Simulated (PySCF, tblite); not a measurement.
# C₃H₃Cl₄NSSi, a complex of two parts: infrared bands, interaction energy, NMR shifts and electronic excitations, part 3 of 4

tblite 0.8.0 and PySCF 2.14.0. Atoms count from 0, parts from 1. Earlier steps stand in the parts before.

## Step 7: Interaction energy: B3LYP-D4/def2-SVP

What the job is given:

```
{"job": {"kind": "inter", "xc": "B3LYP", "basis": "def2-SVP", "disp": "d4"}, "charge": 0, "multiplicity": 1, "parts": [{"atoms": "0-4", "charge": 0, "multiplicity": 1}, {"atoms": "5-12", "charge": 0, "multiplicity": 1}]}
Cl     0.736620     1.202585    -1.604921
Si     0.080127     0.024120    -0.100873
Cl     1.355126    -1.512293     0.115921
Cl    -1.765783    -0.619115    -0.555664
Cl     0.029187     1.127349     1.587823
C     -2.228639    -1.692193     2.834005
C     -2.361982    -1.551573     4.178471
S     -0.822103    -1.618244     4.939084
C     -0.120208    -1.834657     3.370607
N     -0.956981    -1.849533     2.399113
H     -3.027646    -1.687655     2.115868
H     -3.252753    -1.410918     4.755435
H      0.938710    -1.944403     3.249364
```

Level: B3LYP-D4/def2-SVP interaction energy, counterpoise and uncorrected, gas phase.

The program printed:

```text
part 1, own basis, geometry of the cluster
coarse grid: 8120 points
cycle   1  E = -2129.6072461145  dE =  6.458e-01  |g| = 4.713e-01  |ddm| = 2.584e+00
cycle   2  E = -2129.5424276208  dE =  6.482e-02  |g| = 6.852e-01  |ddm| = 1.385e+00
cycle   3  E = -2129.6698189582  dE = -1.274e-01  |g| = 5.014e-02  |ddm| = 8.294e-01
cycle   4  E = -2129.6704461720  dE = -6.272e-04  |g| = 7.669e-03  |ddm| = 5.854e-02
cycle   5  E = -2129.6704613445  dE = -1.517e-05  |g| = 5.500e-04  |ddm| = 9.751e-03
cycle   6  E = -2129.6704614044  dE = -5.998e-08  |g| = 2.513e-04  |ddm| = 1.099e-03
final grid: 58912 points
cycle   7  E = -2129.8872931996  dE = -5.172e-06  |g| = 3.037e-03  |ddm| = 1.372e-02
cycle   8  E = -2129.8872924886  dE =  7.110e-07  |g| = 3.337e-03  |ddm| = 7.642e-03
cycle   9  E = -2129.8872953265  dE = -2.838e-06  |g| = 5.894e-04  |ddm| = 4.426e-03
cycle  10  E = -2129.8872954237  dE = -9.714e-08  |g| = 2.429e-05  |ddm| = 6.708e-04
cycle  11  E = -2129.8872954238  dE = -1.314e-10  |g| = 1.142e-05  |ddm| = 4.076e-05
converged SCF energy = -2129.8872954238

part 2, own basis, geometry of the cluster
coarse grid: 7808 points
cycle   1  E = -568.7164924336  dE =  9.093e-01  |g| = 3.346e-01  |ddm| = 3.323e+00
cycle   2  E = -568.6399340214  dE =  7.656e-02  |g| = 6.451e-01  |ddm| = 1.064e+00
cycle   3  E = -568.7457021669  dE = -1.058e-01  |g| = 6.593e-02  |ddm| = 7.492e-01
cycle   4  E = -568.7466020798  dE = -8.999e-04  |g| = 3.146e-02  |ddm| = 9.827e-02
cycle   5  E = -568.7468220533  dE = -2.200e-04  |g| = 1.171e-02  |ddm| = 3.795e-02
cycle   6  E = -568.7468549694  dE = -3.292e-05  |g| = 4.309e-03  |ddm| = 1.568e-02
cycle   7  E = -568.7468599192  dE = -4.950e-06  |g| = 9.415e-04  |ddm| = 5.268e-03
final grid: 72480 points
cycle   8  E = -568.8128997705  dE = -1.673e-05  |g| = 4.766e-03  |ddm| = 1.935e-02
cycle   9  E = -568.8128856586  dE =  1.411e-05  |g| = 8.517e-03  |ddm| = 1.431e-02
cycle  10  E = -568.8129056474  dE = -1.999e-05  |g| = 1.148e-03  |ddm| = 1.043e-02
cycle  11  E = -568.8129059876  dE = -3.403e-07  |g| = 2.351e-04  |ddm| = 1.280e-03
cycle  12  E = -568.8129060013  dE = -1.366e-08  |g| = 5.206e-05  |ddm| = 3.192e-04
cycle  13  E = -568.8129060021  dE = -7.733e-10  |g| = 1.325e-05  |ddm| = 8.790e-05
converged SCF energy = -568.8129060021

part 1, own basis, relaxed alone
coarse grid: 8120 points
cycle   1  E = -2129.6072653621  dE =  6.419e-01  |g| = 4.717e-01  |ddm| = 2.583e+00
cycle   2  E = -2129.5420291852  dE =  6.524e-02  |g| = 6.867e-01  |ddm| = 1.387e+00
cycle   3  E = -2129.6699855105  dE = -1.280e-01  |g| = 4.999e-02  |ddm| = 8.307e-01
cycle   4  E = -2129.6706085305  dE = -6.230e-04  |g| = 7.671e-03  |ddm| = 5.838e-02
cycle   5  E = -2129.6706237305  dE = -1.520e-05  |g| = 4.519e-04  |ddm| = 9.714e-03
cycle   6  E = -2129.6706237792  dE = -4.874e-08  |g| = 7.718e-05  |ddm| = 7.956e-04
final grid: 58912 points
cycle   7  E = -2129.8876707203  dE = -5.323e-06  |g| = 3.106e-03  |ddm| = 1.393e-02
cycle   8  E = -2129.8876700816  dE =  6.387e-07  |g| = 3.354e-03  |ddm| = 7.775e-03
cycle   9  E = -2129.8876729264  dE = -2.845e-06  |g| = 6.163e-04  |ddm| = 4.482e-03
cycle  10  E = -2129.8876730329  dE = -1.065e-07  |g| = 2.524e-05  |ddm| = 7.011e-04
cycle  11  E = -2129.8876730331  dE = -1.378e-10  |g| = 1.207e-05  |ddm| = 4.304e-05
converged SCF energy = -2129.8876730331

part 2, own basis, relaxed alone
coarse grid: 7808 points
cycle   1  E = -568.7168805342  dE =  9.068e-01  |g| = 3.329e-01  |ddm| = 3.323e+00
cycle   2  E = -568.6415154516  dE =  7.537e-02  |g| = 6.409e-01  |ddm| = 1.054e+00
cycle   3  E = -568.7457511255  dE = -1.042e-01  |g| = 6.595e-02  |ddm| = 7.422e-01
cycle   4  E = -568.7466533836  dE = -9.023e-04  |g| = 3.145e-02  |ddm| = 9.899e-02
cycle   5  E = -568.7468724919  dE = -2.191e-04  |g| = 1.195e-02  |ddm| = 3.834e-02
cycle   6  E = -568.7469070477  dE = -3.456e-05  |g| = 4.313e-03  |ddm| = 1.588e-02
cycle   7  E = -568.7469120007  dE = -4.953e-06  |g| = 9.393e-04  |ddm| = 5.269e-03
final grid: 72480 points
cycle   8  E = -568.8129112450  dE = -1.532e-05  |g| = 4.370e-03  |ddm| = 1.558e-02
cycle   9  E = -568.8129001704  dE =  1.107e-05  |g| = 7.615e-03  |ddm| = 1.283e-02
cycle  10  E = -568.8129161733  dE = -1.600e-05  |g| = 1.089e-03  |ddm| = 9.402e-03
cycle  11  E = -568.8129164816  dE = -3.083e-07  |g| = 2.389e-04  |ddm| = 1.260e-03
cycle  12  E = -568.8129164956  dE = -1.403e-08  |g| = 4.739e-05  |ddm| = 3.074e-04
cycle  13  E = -568.8129164962  dE = -6.237e-10  |g| = 1.327e-05  |ddm| = 8.292e-05
converged SCF energy = -568.8129164962

cluster
final grid: 131392 points
cycle   1  E = -2698.7008575478  dE = -7.069e-03  |g| = 2.537e-02  |ddm| = 6.580e-01
cycle   2  E = -2698.7008001023  dE =  5.745e-05  |g| = 3.082e-02  |ddm| = 7.904e-02
cycle   3  E = -2698.7010577836  dE = -2.577e-04  |g| = 5.582e-03  |ddm| = 3.899e-02
cycle   4  E = -2698.7010646166  dE = -6.833e-06  |g| = 2.513e-03  |ddm| = 8.722e-03
cycle   5  E = -2698.7010660187  dE = -1.402e-06  |g| = 1.039e-03  |ddm| = 3.806e-03
cycle   6  E = -2698.7010663028  dE = -2.841e-07  |g| = 1.287e-04  |ddm| = 1.315e-03
cycle   7  E = -2698.7010663072  dE = -4.392e-09  |g| = 3.913e-05  |ddm| = 1.942e-04
cycle   8  E = -2698.7010663075  dE = -3.283e-10  |g| = 1.218e-05  |ddm| = 4.615e-05
converged SCF energy = -2698.7010663075

part 1 in the basis of the cluster
final grid: 131392 points
cycle   1  E = -2129.8910538217  dE = -3.759e-03  |g| = 8.268e-03  |ddm| = 3.858e-01
cycle   2  E = -2129.8910776763  dE = -2.385e-05  |g| = 4.472e-03  |ddm| = 2.497e-02
cycle   3  E = -2129.8910826437  dE = -4.967e-06  |g| = 9.559e-04  |ddm| = 6.765e-03
cycle   4  E = -2129.8910828226  dE = -1.789e-07  |g| = 5.451e-04  |ddm| = 1.667e-03
cycle   5  E = -2129.8910829041  dE = -8.149e-08  |g| = 6.376e-05  |ddm| = 7.075e-04
cycle   6  E = -2129.8910829053  dE = -1.168e-09  |g| = 1.347e-05  |ddm| = 9.514e-05
cycle   7  E = -2129.8910829053  dE = -4.502e-11  |g| = 2.969e-06  |ddm| = 2.135e-05
converged SCF energy = -2129.8910829053

part 2 in the basis of the cluster
final grid: 131392 points
cycle   1  E = -568.8151267632  dE = -2.218e-03  |g| = 9.727e-03  |ddm| = 2.080e-01
cycle   2  E = -568.8151182016  dE =  8.562e-06  |g| = 1.421e-02  |ddm| = 2.660e-02
cycle   3  E = -568.8151633091  dE = -4.511e-05  |g| = 3.314e-03  |ddm| = 1.630e-02
cycle   4  E = -568.8151658366  dE = -2.528e-06  |g| = 1.366e-03  |ddm| = 5.167e-03
cycle   5  E = -568.8151663301  dE = -4.934e-07  |g| = 3.573e-04  |ddm| = 1.718e-03
cycle   6  E = -568.8151663608  dE = -3.077e-08  |g| = 5.863e-05  |ddm| = 3.767e-04
cycle   7  E = -568.8151663615  dE = -6.576e-10  |g| = 3.550e-05  |ddm| = 9.684e-05
cycle   8  E = -568.8151663618  dE = -3.424e-10  |g| = 4.488e-06  |ddm| = 3.768e-05
converged SCF energy = -568.8151663618

Interaction energy (kcal/mol)
  counterpoise       -3.259
  uncorrected        -7.052
  dispersion part    -6.511
  deformation         0.237
  binding            -3.022

Decomposition of the uncorrected value (kcal/mol)
  electrostatic      -3.561
  Pauli               7.587
  orbital            -4.567
  dispersion         -6.511

Charge of each part in the cluster: -0.008 0.008
```

Wall time 47 s (1 thread of Intel Xeon Platinum 8488C, shared host); peak memory 0.6 GiB.

In short: -3.26 kcal/mol with counterpoise, basis-set superposition error 3.79.

## Step 8: Interaction energy: HF-D3(BJ)/6-31++G**

Settings changed since step 7:

```diff
@@ -1,2 +1,2 @@
-{"job": {"kind": "inter", "xc": "B3LYP", "basis": "def2-SVP", "disp": "d4"}, "charge": 0, "multiplicity": 1, "parts": [{"atoms": "0-4", "charge": 0, "multiplicity": 1}, {"atoms": "5-12", "charge": 0, "multiplicity": 1}]}
+{"job": {"kind": "inter", "xc": "HF", "basis": "6-31++G**", "disp": "d3bj", "scf": {"damp": 0.2}}, "charge": 0, "multiplicity": 1, "parts": [{"atoms": "0-4", "charge": 0, "multiplicity": 1}, {"atoms": "5-12", "charge": 0, "multiplicity": 1}]}
 Cl     0.736620     1.202585    -1.604921
```

With the program's defaults for keys left out, this is: HF-D3(BJ)/6-31++G** interaction energy, counterpoise and uncorrected, gas phase.

The program printed:

```text
part 1, own basis, geometry of the cluster
damping 0.20 in the first 6 cycles
final grid: 58912 points
cycle   1  E = -2126.9457525226  dE =  9.114e-01  |g| = 5.410e-01  |ddm| = 2.455e+00
cycle   2  E = -2127.0318637195  dE = -8.611e-02  |g| = 1.631e-01  |ddm| = 9.669e-01
cycle   3  E = -2127.0397465408  dE = -7.883e-03  |g| = 5.164e-02  |ddm| = 2.611e-01
cycle   4  E = -2127.0406988674  dE = -9.523e-04  |g| = 1.831e-02  |ddm| = 8.402e-02
cycle   5  E = -2127.0408533022  dE = -1.544e-04  |g| = 8.026e-03  |ddm| = 3.515e-02
cycle   6  E = -2127.0408899684  dE = -3.667e-05  |g| = 3.147e-03  |ddm| = 1.890e-02
cycle   7  E = -2127.0408955570  dE = -5.589e-06  |g| = 1.411e-03  |ddm| = 9.390e-03
cycle   8  E = -2127.0408965151  dE = -9.581e-07  |g| = 6.469e-04  |ddm| = 3.476e-03
cycle   9  E = -2127.0408967530  dE = -2.380e-07  |g| = 4.782e-05  |ddm| = 2.746e-03
cycle  10  E = -2127.0408967549  dE = -1.895e-09  |g| = 3.086e-06  |ddm| = 3.027e-04
cycle  11  E = -2127.0408967550  dE = -7.731e-12  |g| = 2.548e-07  |ddm| = 9.432e-06
converged SCF energy = -2127.0408967550

part 2, own basis, geometry of the cluster
damping 0.20 in the first 6 cycles
final grid: 72480 points
cycle   1  E = -567.2242146812  dE =  1.546e+00  |g| = 4.511e-01  |ddm| = 3.118e+00
cycle   2  E = -567.2857931766  dE = -6.158e-02  |g| = 1.750e-01  |ddm| = 7.697e-01
cycle   3  E = -567.2952247991  dE = -9.432e-03  |g| = 6.780e-02  |ddm| = 3.850e-01
cycle   4  E = -567.2971012884  dE = -1.876e-03  |g| = 3.216e-02  |ddm| = 1.731e-01
cycle   5  E = -567.2975666903  dE = -4.654e-04  |g| = 1.491e-02  |ddm| = 8.844e-02
cycle   6  E = -567.2977216601  dE = -1.550e-04  |g| = 8.499e-03  |ddm| = 5.435e-02
cycle   7  E = -567.2977600444  dE = -3.838e-05  |g| = 4.671e-03  |ddm| = 2.574e-02
cycle   8  E = -567.2977714865  dE = -1.144e-05  |g| = 2.768e-03  |ddm| = 8.578e-03
cycle   9  E = -567.2977783713  dE = -6.885e-06  |g| = 4.987e-04  |ddm| = 1.333e-02
cycle  10  E = -567.2977786402  dE = -2.689e-07  |g| = 2.384e-04  |ddm| = 2.700e-03
cycle  11  E = -567.2977786796  dE = -3.940e-08  |g| = 5.853e-05  |ddm| = 1.168e-03
cycle  12  E = -567.2977786826  dE = -3.060e-09  |g| = 2.512e-05  |ddm| = 2.643e-04
cycle  13  E = -567.2977786831  dE = -4.795e-10  |g| = 7.882e-06  |ddm| = 8.323e-05
converged SCF energy = -567.2977786831

part 1, own basis, relaxed alone
damping 0.20 in the first 6 cycles
final grid: 58912 points
cycle   1  E = -2126.9459919674  dE =  9.058e-01  |g| = 5.412e-01  |ddm| = 2.453e+00
cycle   2  E = -2127.0321928950  dE = -8.620e-02  |g| = 1.632e-01  |ddm| = 9.652e-01
cycle   3  E = -2127.0400848543  dE = -7.892e-03  |g| = 5.167e-02  |ddm| = 2.604e-01
cycle   4  E = -2127.0410382324  dE = -9.534e-04  |g| = 1.831e-02  |ddm| = 8.395e-02
cycle   5  E = -2127.0411928369  dE = -1.546e-04  |g| = 8.029e-03  |ddm| = 3.510e-02
cycle   6  E = -2127.0412295487  dE = -3.671e-05  |g| = 3.148e-03  |ddm| = 1.889e-02
cycle   7  E = -2127.0412351455  dE = -5.597e-06  |g| = 1.412e-03  |ddm| = 9.374e-03
cycle   8  E = -2127.0412361050  dE = -9.596e-07  |g| = 6.472e-04  |ddm| = 3.475e-03
cycle   9  E = -2127.0412363433  dE = -2.383e-07  |g| = 4.782e-05  |ddm| = 2.741e-03
cycle  10  E = -2127.0412363452  dE = -1.890e-09  |g| = 3.069e-06  |ddm| = 3.020e-04
cycle  11  E = -2127.0412363452  dE = -5.457e-12  |g| = 2.467e-07  |ddm| = 9.296e-06
converged SCF energy = -2127.0412363452

part 2, own basis, relaxed alone
damping 0.20 in the first 6 cycles
final grid: 72480 points
cycle   1  E = -567.2241498660  dE =  1.542e+00  |g| = 4.509e-01  |ddm| = 3.115e+00
cycle   2  E = -567.2857297118  dE = -6.158e-02  |g| = 1.746e-01  |ddm| = 7.700e-01
cycle   3  E = -567.2951614222  dE = -9.432e-03  |g| = 6.760e-02  |ddm| = 3.854e-01
cycle   4  E = -567.2970382167  dE = -1.877e-03  |g| = 3.203e-02  |ddm| = 1.738e-01
cycle   5  E = -567.2975049692  dE = -4.668e-04  |g| = 1.490e-02  |ddm| = 8.865e-02
cycle   6  E = -567.2976613865  dE = -1.564e-04  |g| = 8.423e-03  |ddm| = 5.470e-02
cycle   7  E = -567.2977001832  dE = -3.880e-05  |g| = 4.593e-03  |ddm| = 2.566e-02
cycle   8  E = -567.2977116170  dE = -1.143e-05  |g| = 2.781e-03  |ddm| = 8.691e-03
cycle   9  E = -567.2977185141  dE = -6.897e-06  |g| = 4.975e-04  |ddm| = 1.333e-02
cycle  10  E = -567.2977187800  dE = -2.659e-07  |g| = 2.402e-04  |ddm| = 2.670e-03
cycle  11  E = -567.2977188197  dE = -3.968e-08  |g| = 5.765e-05  |ddm| = 1.175e-03
cycle  12  E = -567.2977188226  dE = -2.939e-09  |g| = 2.487e-05  |ddm| = 2.592e-04
cycle  13  E = -567.2977188231  dE = -4.686e-10  |g| = 7.745e-06  |ddm| = 8.216e-05
converged SCF energy = -567.2977188231

cluster
damping 0.20 in the first 6 cycles
final grid: 15928 points
cycle   1  E = -2694.3354270227  dE = -3.481e-03  |g| = 1.804e-02  |ddm| = 3.163e+00
cycle   2  E = -2694.3355901191  dE = -1.631e-04  |g| = 6.953e-03  |ddm| = 4.570e-01
cycle   3  E = -2694.3356215747  dE = -3.146e-05  |g| = 3.336e-03  |ddm| = 1.416e-01
cycle   4  E = -2694.3356296566  dE = -8.082e-06  |g| = 1.834e-03  |ddm| = 5.223e-02
cycle   5  E = -2694.3356321416  dE = -2.485e-06  |g| = 1.052e-03  |ddm| = 1.768e-02
cycle   6  E = -2694.3356331740  dE = -1.032e-06  |g| = 5.762e-04  |ddm| = 9.115e-03
cycle   7  E = -2694.3356334768  dE = -3.028e-07  |g| = 3.236e-04  |ddm| = 3.154e-03
cycle   8  E = -2694.3356336135  dE = -1.367e-07  |g| = 1.941e-04  |ddm| = 2.346e-03
cycle   9  E = -2694.3356336365  dE = -2.301e-08  |g| = 4.467e-05  |ddm| = 1.004e-03
cycle  10  E = -2694.3356336389  dE = -2.467e-09  |g| = 9.725e-06  |ddm| = 4.753e-04
cycle  11  E = -2694.3356336390  dE = -4.820e-11  |g| = 4.234e-06  |ddm| = 6.077e-05
converged SCF energy = -2694.3356336390

part 1 in the basis of the cluster
damping 0.20 in the first 6 cycles
final grid: 15928 points
cycle   1  E = -2127.0418409180  dE = -9.383e-04  |g| = 5.327e-03  |ddm| = 2.867e+00
cycle   2  E = -2127.0418557918  dE = -1.487e-05  |g| = 1.735e-03  |ddm| = 3.781e-01
cycle   3  E = -2127.0418575230  dE = -1.731e-06  |g| = 6.017e-04  |ddm| = 1.249e-01
cycle   4  E = -2127.0418577451  dE = -2.221e-07  |g| = 2.253e-04  |ddm| = 3.912e-02
cycle   5  E = -2127.0418577770  dE = -3.198e-08  |g| = 9.105e-05  |ddm| = 1.295e-02
cycle   6  E = -2127.0418577830  dE = -5.915e-09  |g| = 2.821e-05  |ddm| = 5.337e-03
cycle   7  E = -2127.0418577835  dE = -5.566e-10  |g| = 1.030e-05  |ddm| = 1.007e-03
converged SCF energy = -2127.0418577835

part 2 in the basis of the cluster
damping 0.20 in the first 6 cycles
final grid: 15928 points
cycle   1  E = -567.2984003034  dE = -6.152e-04  |g| = 4.873e-03  |ddm| = 9.515e-01
cycle   2  E = -567.2984108417  dE = -1.054e-05  |g| = 1.571e-03  |ddm| = 1.121e-01
cycle   3  E = -567.2984120318  dE = -1.190e-06  |g| = 5.276e-04  |ddm| = 3.700e-02
cycle   4  E = -567.2984121762  dE = -1.444e-07  |g| = 1.874e-04  |ddm| = 1.231e-02
cycle   5  E = -567.2984121955  dE = -1.930e-08  |g| = 7.099e-05  |ddm| = 4.158e-03
cycle   6  E = -567.2984121989  dE = -3.435e-09  |g| = 2.294e-05  |ddm| = 1.798e-03
cycle   7  E = -567.2984121993  dE = -4.209e-10  |g| = 1.073e-05  |ddm| = 3.506e-04
converged SCF energy = -567.2984121993

Interaction energy (kcal/mol)
  counterpoise       -4.572
  uncorrected        -5.565
  dispersion part    -7.481
  deformation         0.100
  binding            -4.472

Decomposition of the uncorrected value (kcal/mol)
  electrostatic      -7.531
  Pauli              11.761
  orbital            -2.314
  dispersion         -7.481

Charge of each part in the cluster: -0.010 0.010
```

Wall time 22 s (1 thread of Intel Xeon Platinum 8488C, shared host); peak memory 0.47 GiB.

In short: -4.57 kcal/mol with counterpoise, basis-set superposition error 0.99.

[end of part 3 of 4]
